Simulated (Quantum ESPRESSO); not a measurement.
GdO:

```xyz
2
Lattice="2.8018 0.0000 0.0000 0.0000 2.8018 0.0000 0.0000 0.0000 2.8018" Properties=species:S:1:pos:R:3 pbc="T T T"
Gd    0.0000    0.0000    0.0000
O     1.4009    1.4009    1.4009
```

The cell comes from a database or a generator and needn't be the stable form of this composition.

Program: Quantum ESPRESSO 7.5. Alike in all runs: task single point; level PBE+U; potentials or basis SSSP 1.3 efficiency PBE; spin collinear, ferromagnetic start; cell as given; k mesh 7 × 7 × 7; cutoff (eV) 748; smearing gaussian 0.05 eV.

Task: Order these runs on this cell by their pressure, lowest first.
A. U Gd f U = 5 eV
B. U Gd f U = 8 eV
C. U Gd f U = 1 eV
D. U Gd f U = 3 eV

Result: C (51.6 GPa), D (53.8 GPa), A (56.5 GPa), B (58.3 GPa).

Caveats: the pressure on the cell as given is tens of GPa; a cell with one magnetic atom can't hold antiferromagnetic order, which such compounds often take.

Timing: 4 timed runs behind this (PBE+U single point; inputs of 2 atoms) took 20 to 32 s of wall time each, on 2 MPI ranks of Arm Neoverse V2. The hosts were shared with other jobs, which can slow a run.
